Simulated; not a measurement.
# SiTe: the cost of one run

Computed with an electronic-structure code (DFT PBE, scalar-relativistic, plane waves, PAW, unless a step's input says otherwise).

3 further runs of the same task are left out: 3 that didn't finish.

## (1) The structure to begin with

Symmetry: P4/nmm, No. 129, tetragonal system. Conventional cell: a = 3.868 Å, b = 3.868 Å, c = 5.066 Å, α = 90.00°, β = 90.00°, γ = 90.00°. Sn (site symmetry 4mm) is surrounded by 4 O at 2.25 Å. O (site symmetry -4m2) has 4 Sn at 2.25 Å as nearest neighbours.

Structure file:

```xyz
4
Lattice="3.8683 0.0000 0.0000 0.0000 3.8683 0.0000 0.0000 0.0000 5.0662" Properties=species:S:1:pos:R:3 pbc="T T T"
Sn    0.0000    1.9341    1.1590
Sn    1.9341    0.0000    3.9072
O     1.9341    1.9341    0.0000
O     0.0000    0.0000    0.0000
```

It goes back to an entry of the Materials Project, which need not be the stable form.

It is the result of an earlier relaxation at this level (volume 18.95 Å³/atom; gap on the mesh: 0.50 eV).

## (2) O → Te, Sn → Si: the starting cell

The start of SiTe: fractional positions of relaxed SnO, cell scaled by 1.136, a guess from tabulated radii.

## (3) Probe: one point at the start (SiTe)

input.yaml

```yaml
crystal:
  lattice:
    - [4.3936026654, 0.0, 0.0]
    - [0.0, 4.3936026654, 0.0]
    - [0.0, 0.0, 5.754274511]
  atoms:
    - { symbol: Si, position: [0.0, 0.5, 0.2287756878] }
    - { symbol: Si, position: [0.5, 0.0, 0.7712243122] }
    - { symbol: Te, position: [0.5, 0.5, 0.0] }
    - { symbol: Te, position: [0.0, 0.0, 0.0] }
basis:
  ecutwfc: 420
kpoints:
  mp_grid: { grid: [4, 4, 4] }
hamiltonian:
  xc: pbe
scf:
  occupations: { method: gaussian, width: 0.1 }
output:
  forces: true
  stress: true
  eigenvalues: true
```

Command:

```
dft run input.yaml --threads 1 --pin off --max-ram 2560MiB --backend cpu --events-out ev --progress --plain --runs-dir out
```

**Question.** How long does this run take on 1 thread of Arm Neoverse V2, shared host, and how much memory does it need?

About 2.3 s, with a peak of 0.34 GiB.
